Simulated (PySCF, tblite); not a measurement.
**C4H8Ge2N2O: geometry, infrared bands and NMR shifts**

Wanted: the infrared bands and NMR shifts of C4H8Ge2N2O (`N#C[CH2][GeH2][O][CH2][GeH2][C]#N`), by calculation.

The runs use tblite 0.8.0 and PySCF 2.14.0, with density-fitted response routines of our own; the level of theory stands in each step. All values are computed, except where a source is named. Atoms count from 0, in the outputs and in this text.

## 1. The molecule as given

17 atoms, charge 0, multiplicity 1; geometry from: force field or distance geometry start.

Bonds of the start (Å): N0–C1 1.16, C1–C2 1.46, C2–Ge3 1.96, Ge3–O4 1.81, O4–C5 1.40, C5–Ge6 1.94, Ge6–C7 1.89, C7–N8 1.15, C2–H9 1.11, C2–H10 1.10, Ge3–H11 1.54, Ge3–H12 1.54, C5–H13 1.11, C5–H14 1.11, Ge6–H15 1.56, Ge6–H16 1.55.

## 2. Relaxing the molecule with GFN2-xTB

The job: settings as JSON, then the geometry in Å.

```
{"job": {"kind": "relax", "xc": "GFN2-xTB", "basis": "xTB"}, "charge": 0, "multiplicity": 1}
N      3.286800     0.904500     1.950700
C      2.937900     0.128900     1.158500
C      2.527500    -0.869600     0.181600
Ge     1.250400    -0.044600    -1.062800
O     -0.123700     0.662700    -0.128400
C     -0.982600    -0.382400     0.242200
Ge    -2.463000     0.365300     1.248700
C     -3.402900     1.595400     0.168800
N     -3.981300     2.337900    -0.499500
H      2.032600    -1.722700     0.698800
H      3.398800    -1.228800    -0.388700
H      1.966300     1.067100    -1.843400
H      0.733500    -1.118900    -2.044700
H     -1.394000    -0.899200    -0.648900
H     -0.457500    -1.099100     0.907400
H     -1.922500     1.094000     2.518700
H     -3.413400    -0.778400     1.690900
```

Command:

```bash
OMP_NUM_THREADS=1 python probes_run.py task.json out
```

This one command runs all jobs of the session in turn.

The program printed:

```text
step      E/eV     max force
  0    -715.48066    2.426
  1    -715.43016    6.470
  2    -715.64042    0.595
  3    -715.66314    0.786
  4    -715.66764    1.844
  5    -715.69741    0.357
  6    -715.70690    0.281
  7    -715.72102    0.403
  8    -715.72947    0.316
  9    -715.73997    0.252
 10    -715.74639    0.193
 11    -715.75112    0.163
 12    -715.75533    0.162
 13    -715.76070    0.215
 14    -715.76655    0.214
 15    -715.77175    0.188
 16    -715.77577    0.197
 17    -715.77948    0.184
 18    -715.78378    0.181
 19    -715.78792    0.149
 20    -715.79135    0.127
 21    -715.79479    0.174
 22    -715.79904    0.194
 23    -715.80392    0.171
 24    -715.80823    0.148
 25    -715.81101    0.095
 26    -715.81283    0.107
 27    -715.81462    0.115
 28    -715.81658    0.116
 29    -715.81851    0.102
 30    -715.82037    0.093
 31    -715.82225    0.099
 32    -715.82398    0.093
 33    -715.82527    0.073
 34    -715.82614    0.065
 35    -715.82696    0.076
 36    -715.82806    0.081
 37    -715.82938    0.095
 38    -715.83050    0.097
 39    -715.83116    0.057
 40    -715.83157    0.047
 41    -715.83198    0.054
 42    -715.83252    0.085
 43    -715.83313    0.098
 44    -715.83367    0.071
 45    -715.83408    0.043
 46    -715.83445    0.046
 47    -715.83492    0.064
 48    -715.83555    0.089
 49    -715.83630    0.085
 50    -715.83695    0.061
 51    -715.83747    0.059
 52    -715.83802    0.076
 53    -715.83883    0.099
 54    -715.83988    0.108
 55    -715.84086    0.075
 56    -715.84148    0.065
 57    -715.84186    0.055
 58    -715.84227    0.069
 59    -715.84298    0.094
 60    -715.84357    0.081
 61    -715.84392    0.038
 62    -715.84411    0.037
 63    -715.84432    0.040
 64    -715.84458    0.066
 65    -715.84485    0.063
 66    -715.84507    0.035
 67    -715.84522    0.031
 68    -715.84535    0.032
 69    -715.84549    0.045
 70    -715.84566    0.042
 71    -715.84585    0.034
 72    -715.84607    0.070
 73    -715.84630    0.044
 74    -715.84660    0.058
 75    -715.84700    0.056
 76    -715.84750    0.056
 77    -715.84809    0.071
 78    -715.84874    0.074
 79    -715.84939    0.061
 80    -715.85002    0.085
 81    -715.85060    0.075
 82    -715.85113    0.076
 83    -715.85129    0.171
 84    -715.85199    0.064
 85    -715.85245    0.060
 86    -715.85321    0.067
 87    -715.85357    0.068
 88    -715.85413    0.108
 89    -715.85483    0.130
 90    -715.85615    0.169
 91    -715.85781    0.147
 92    -715.85855    0.449
 93    -715.86090    0.181
 94    -715.86215    0.083
 95    -715.86336    0.200
 96    -715.86440    0.085
 97    -715.86630    0.105
 98    -715.86975    0.140
 99    -715.87186    0.149
100    -715.87295    0.182
101    -715.87302    0.447
102    -715.87472    0.096
103    -715.87534    0.112
104    -715.87622    0.063
105    -715.87660    0.053
106    -715.87687    0.063
107    -715.87706    0.067
108    -715.87734    0.064
109    -715.87771    0.057
110    -715.87802    0.072
111    -715.87821    0.033
112    -715.87835    0.034
113    -715.87849    0.031
114    -715.87861    0.030
115    -715.87875    0.028
116    -715.87885    0.032
117    -715.87894    0.046
118    -715.87900    0.023
119    -715.87908    0.039
120    -715.87918    0.045
121    -715.87933    0.031
122    -715.87942    0.028
123    -715.87948    0.021
124    -715.87953    0.018
125    -715.87958    0.030
126    -715.87962    0.021
127    -715.87965    0.016
128    -715.87967    0.010
```

Hardware: 1 thread of Arm Neoverse N1, shared host.

The steps of the relaxation: (not every step is listed) (the energy doesn't fall at every step)

```
step  energy from step 0 (eV)  largest force (eV/Å)
   0                   0.0000                2.4259
   1                   0.0505                6.4700
   2                  -0.1598                0.5952
   3                  -0.1825                0.7865
   4                  -0.1870                1.8443
   5                  -0.2168                0.3569
   6                  -0.2262                0.2811
   7                  -0.2404                0.4032
   8                  -0.2488                0.3161
  19                  -0.3073                0.1489
  30                  -0.3397                0.0933
  41                  -0.3513                0.0544
  52                  -0.3574                0.0761
  63                  -0.3637                0.0396
  74                  -0.3659                0.0582
  85                  -0.3718                0.0600
  96                  -0.3837                0.0850
 107                  -0.3964                0.0668
 118                  -0.3983                0.0233
 123                  -0.3988                0.0207
 124                  -0.3989                0.0183
 125                  -0.3989                0.0304
 126                  -0.3990                0.0207
 127                  -0.3990                0.0164
 128                  -0.3990                0.0097
```

Close pairs (by a distance rule), those that changed most:

```
   bond  before (Å)  after (Å)  change (Å)
Ge6–H15       1.561      1.494      -0.066
 Ge3–O4       1.806      1.752      -0.054
 C2–Ge3       1.965      2.015      +0.050
Ge6–H16       1.551      1.505      -0.046
 C5–Ge6       1.940      1.981      +0.041
Ge3–H11       1.535      1.495      -0.040
Ge3–H12       1.544      1.518      -0.027
  C1–C2       1.456      1.429      -0.027
```

The final coordinates are the input of the step that follows.

## 3. Infrared spectrum with GFN2-xTB

The job: settings as JSON, then the geometry in Å.

```
{"job": {"kind": "ir", "xc": "GFN2-xTB", "basis": "xTB"}, "charge": 0, "multiplicity": 1}
N      2.333803     0.000786     2.372103
C      2.476017    -0.376183     1.301264
C      2.598163    -0.840323    -0.045023
Ge     1.241279     0.084776    -1.212849
O     -0.204024     0.412798    -0.279294
C     -0.905444    -0.516808     0.530725
Ge    -2.316067     0.588734     1.374696
C     -3.279036     1.416059    -0.056788
N     -3.850144     1.902092    -0.921920
H      2.431384    -1.920450    -0.071207
H      3.604110    -0.636243    -0.412922
H      1.590729     1.481415    -1.615824
H      0.909154    -0.820089    -2.385314
H     -1.328192    -1.328542    -0.070234
H     -0.248465    -0.960563     1.284606
H     -1.729195     1.702983     2.179229
H     -3.331071    -0.178411     2.178514
```

The program printed:

```text
mode    cm-1     km/mol
  1      -8.3      2.57
  2      27.1      6.02
  3      38.3      5.57
  4      59.2      2.32
  5      88.9      1.91
  6     118.6      2.03
  7     129.5      4.77
  8     144.3      6.38
  9     226.4     16.31
 10     257.0      8.67
 11     325.8      2.30
 12     364.0      3.51
 13     394.2      3.05
 14     407.0     23.87
 15     438.4     55.76
 16     477.9     20.27
 17     528.4    173.22
 18     574.2     49.00
 19     582.5     21.99
 20     615.9      4.49
 21     632.9    164.41
 22     659.2    231.93
 23     678.3     70.29
 24     721.3    112.42
 25     772.8     96.06
 26     785.0    223.65
 27     792.4    122.65
 28    1002.2     10.00
 29    1021.1    101.08
 30    1053.3      1.91
 31    1129.7     75.98
 32    1178.9     18.90
 33    1243.2     14.68
 34    1387.1     11.64
 35    1444.2      0.08
 36    1860.3    322.72
 37    1960.0    294.45
 38    2040.4    252.52
 39    2058.9    418.64
 40    2336.3     34.68
 41    2394.8    245.51
 42    2885.7     43.00
 43    2907.6     25.41
 44    2938.8     10.42
 45    2972.8      3.99
```

The strongest bands and the atoms that carry them (share of the mass-weighted mode):

```
cm⁻¹  km/mol                                   atoms
 528   173.2              O4 46 %, C5 12 %, Ge3 10 %
 659   231.9             H16 40 %, H12 25 %, C5 13 %
 785   223.7  H14 18 %, H13 18 %, H11 16 %, H12 15 %
1860   322.7                                H12 95 %
1960   294.4                      H16 88 %, H15 11 %
2040   252.5                                H11 94 %
2059   418.6                      H15 87 %, H16 10 %
2395   245.5                        C1 60 %, N0 39 %
```

## 4. Shielding tensors: PBE0/pcSseg-1

Settings changed since step 3:

```diff
@@ -1,2 +1,2 @@
-{"job": {"kind": "ir", "xc": "GFN2-xTB", "basis": "xTB"}, "charge": 0, "multiplicity": 1}
+{"job": {"kind": "nmr", "xc": "PBE0", "basis": "pcSseg-1"}, "charge": 0, "multiplicity": 1}
 N      2.333803     0.000786     2.372103
```

Method: GIAO PBE0/pcSseg-1 NMR shielding, non-relativistic, gas phase.

The program printed:

```text
coarse grid: 70752 points
cycle   1  E = -4494.3073335031  dE = -2.626e-01  |g| = 1.469e+00  |ddm| = 4.085e+00
cycle   2  E = -4493.7840863447  dE =  5.232e-01  |g| = 2.142e+00  |ddm| = 2.289e+00
cycle   3  E = -4494.4859191394  dE = -7.018e-01  |g| = 5.295e-01  |ddm| = 1.784e+00
cycle   4  E = -4494.5378841358  dE = -5.196e-02  |g| = 1.469e-01  |ddm| = 3.662e-01
cycle   5  E = -4494.5404049635  dE = -2.521e-03  |g| = 8.220e-02  |ddm| = 1.337e-01
cycle   6  E = -4494.5416989634  dE = -1.294e-03  |g| = 7.469e-03  |ddm| = 5.842e-02
cycle   7  E = -4494.5417038820  dE = -4.919e-06  |g| = 4.080e-03  |ddm| = 7.030e-03
cycle   8  E = -4494.5417069895  dE = -3.108e-06  |g| = 1.646e-03  |ddm| = 3.318e-03
final grid: 147080 points
cycle   9  E = -4494.5417302516  dE =  2.506e-06  |g| = 3.844e-03  |ddm| = 3.423e-03
cycle  10  E = -4494.5417152506  dE =  1.500e-05  |g| = 9.206e-03  |ddm| = 7.118e-03
cycle  11  E = -4494.5417334030  dE = -1.815e-05  |g| = 2.374e-04  |ddm| = 5.030e-03
cycle  12  E = -4494.5417334132  dE = -1.024e-08  |g| = 5.227e-05  |ddm| = 1.932e-04
cycle  13  E = -4494.5417334137  dE = -4.793e-10  |g| = 1.379e-05  |ddm| = 4.154e-05
converged SCF energy = -4494.5417334137

GIAO shielding tensors (ppm)
atom      isotropic    diamagn.    paramagn.     s11        s22        s33       span
  0 N      -34.027     341.003    -375.029   -207.483   -191.254    296.657    504.139
  1 C       66.262     262.624    -196.362    -50.651    -43.838    293.274    343.924
  2 C      186.376     257.398     -71.022    172.428    184.648    202.054     29.626
  3 Ge    1351.227    2758.178   -1406.951   1263.587   1279.630   1510.464    246.877
  4 O      332.844     408.123     -75.279    287.482    338.526    372.525     85.043
  5 C      125.859     250.719    -124.860     88.687    107.426    181.464     92.778
  6 Ge    1534.553    2753.494   -1218.941   1459.710   1520.675   1623.273    163.563
  7 C       64.795     263.275    -198.480    -50.230    -45.646    290.262    340.492
  8 N      -95.410     338.334    -433.744   -300.404   -296.729    310.903    611.307
  9 H       29.537      30.602      -1.065     25.223     27.131     36.256     11.032
 10 H       29.957      27.026       2.931     24.667     27.369     37.835     13.168
 11 H       26.585      30.963      -4.378     19.366     22.195     38.193     18.828
 12 H       26.398      30.464      -4.066     19.740     21.685     37.769     18.029
 13 H       27.443      32.353      -4.910     22.170     27.600     32.558     10.388
 14 H       27.143      34.637      -7.494     21.000     29.447     30.983      9.983
 15 H       27.269      28.559      -1.290     20.895     22.686     38.228     17.333
 16 H       27.282      26.711       0.571     20.361     21.921     39.564     19.202
```

It took 2.4 min on 1 thread of Arm Neoverse N1, shared host; peak memory 1.1 GiB.

Shifts follow as δ = σ(reference) − σ, with reference shieldings (ppm) from runs at the same level and on the same kind of geometry: 1H TMS 31.72, 13C TMS 186.9, 15N NH3 267.7, 17O H2O 336.1, 73Ge GeMe4 1331. The references are single molecules in the gas phase, so shifts against H2O, NH3, PH3, H3PO4 or CFCl3 are not on the usual liquid scales and can be off by tens of ppm. Atoms listed in one row are averaged.

```
   atoms                                          environment  σ (ppm)  δ (ppm)
      C7                                       nitrile carbon     64.8    122.1
      C1                                       nitrile carbon     66.3    120.7
      C5                           sp3 CH2 bonded to Ge and O    125.9     61.1
      C2                 sp3 CH2 bonded to Ge, α to a nitrile    186.4      0.5
H11, H12               hydrogen on a germanium bonded to C, O    26.49     5.23
H15, H16                hydrogen on a germanium bonded to 2 C    27.28     4.44
H13, H14            hydrogen on an sp3 CH2 bonded to Ge and O    27.29     4.42
 H9, H10  hydrogen on an sp3 CH2 bonded to Ge, α to a nitrile    29.75     1.97
      N8                                     nitrile nitrogen    -95.4    363.1
      N0                                     nitrile nitrogen    -34.0    301.8
     Ge3                        germanium bonded to C, O, 2 H     1351      -20
     Ge6                         germanium bonded to 2 C, 2 H     1535     -204
      O4                               oxygen bonded to C, Ge    332.8      3.2
```

Charges from the same density, by scheme (e):

```
atoms  Mulliken    IAO  Hirshfeld  ESP fit
   N0     -0.25  -0.26      -0.23    -0.49
   C1      0.06   0.14       0.08     0.46
   C2     -0.49  -0.56      -0.12    -0.61
  Ge3      0.73   0.90       0.45     0.62
   O4     -0.73  -0.61      -0.23    -0.41
   C5     -0.19  -0.28      -0.07    -0.02
  Ge6      0.55   0.67       0.39     0.27
   C7     -0.18  -0.13      -0.04     0.19
   N8     -0.24  -0.21      -0.21    -0.40
```

Mayer bond orders: N0–C1 3.02, C1–C2 1.02, C2–Ge3 0.84, Ge3–O4 0.82, O4–C5 0.86, C5–Ge6 0.93, Ge6–C7 0.78, C7–N8 2.97.

Orbitals, density, ELF and potential are computed afterwards from the orbital file.

Frontier orbitals at PBE0/pcSseg-1, with the share of their density that lies nearest to each atom:

```
orbital  energy (eV)                                      lies on
   HOMO        -8.45                   O4 34 %; C5 19 %; Ge6 11 %
   LUMO        -0.33  Ge3 15 %; H11, H12 about 10 % each; O4 10 %
```

ELF in a plane through or near 7 of the atoms.

Ten even steps from ' ' (0.00) to '@' (1.00):
```
                                                        
                                                        
                  ......                                
              ..--++++==::                              
              ::==******--                              
            ..==**##**++::          ..::--==--          
            ..****####++..        ::----==**==          
            ..**++--**==    ::::--::--==..==::          
          ----**@@%%++..    ..--++::##++::::..          
        ##@@@@++::**--  ..==++--==--::--::++--..        
        %%@@@@%%==%%**::==%%****....::++@@%%**--..      
        ++@@@@**##**--==..##++%%--  --%%--::##++::..    
          ==--..--::####--##%%%%==  --**==**%%**==..    
                ..::--==..::--++..  ::++##++::%%**::    
                ..::--::::          ..--++##%%@@##--    
                  ..::::..            ::++%%@@%%**..    
                    ....                ::++**++::      
                                                        
                                                        
                                                        
```
The map spans 13.2 Å across and 9.8 Å up, centred on the molecule. Atoms in the plane (x, y in Å): C2 (-2.7, 0.1), Ge3 (-1.4, -1.3), O4 (0.2, -0.6), Ge6 (2.5, 0.8), C7 (3.5, -0.9), N8 (4.0, -1.9), H10 (-3.7, -0.2).

On the surface of density 0.002 e/bohr³ the electrostatic potential runs from -1.81 V near N8 to 1.88 V near H10.

## 5. Outcome

```
                                                              quantity                        value
                             strongest single infrared mode (GFN2-xTB)        2059 cm⁻¹, 419 km/mol
                                          zero-point energy (GFN2-xTB)                63.8 kcal/mol
                                13C shifts against TMS (PBE0/pcSseg-1)  122.1, 120.7, 61.1, 0.5 ppm
1H shifts against TMS (PBE0/pcSseg-1, means over atoms taken as alike)   5.23, 4.44, 4.42, 1.97 ppm
                                15N shifts against NH3 (PBE0/pcSseg-1)             363.1, 301.8 ppm
                             73Ge shifts against GeMe4 (PBE0/pcSseg-1)                -20, -204 ppm
                                17O shifts against H2O (PBE0/pcSseg-1)                      3.2 ppm
                                 surface potential, least and greatest           -1.81 V and 1.88 V
```

In words: Over 128 steps the energy fell by 0.399 eV; of the close pairs, Ge6–H15 changed most, 1.561 to 1.494 Å. The lowest mode is slightly imaginary (8i cm⁻¹), a soft motion within the noise of the Hessian, so the minimum is not strictly shown. The strongest single mode, at 2059 cm⁻¹, moves mainly H15. GFN2-xTB is a fitted tight-binding method: band positions and strengths are rough. Its intensities can rank the bands wrongly. At PBE0/pcSseg-1: The widest tensor belongs to N8: span 611 ppm, with a paramagnetic part of -434 ppm. By nearest atom (PBE0/pcSseg-1), the HOMO sits on O4 34 %; C5 19 % and the LUMO on Ge3 15 %; H11, H12 about 10 % each. Spin-orbit coupling is left out, which matters for shieldings and couplings at and beside the heavy atoms.
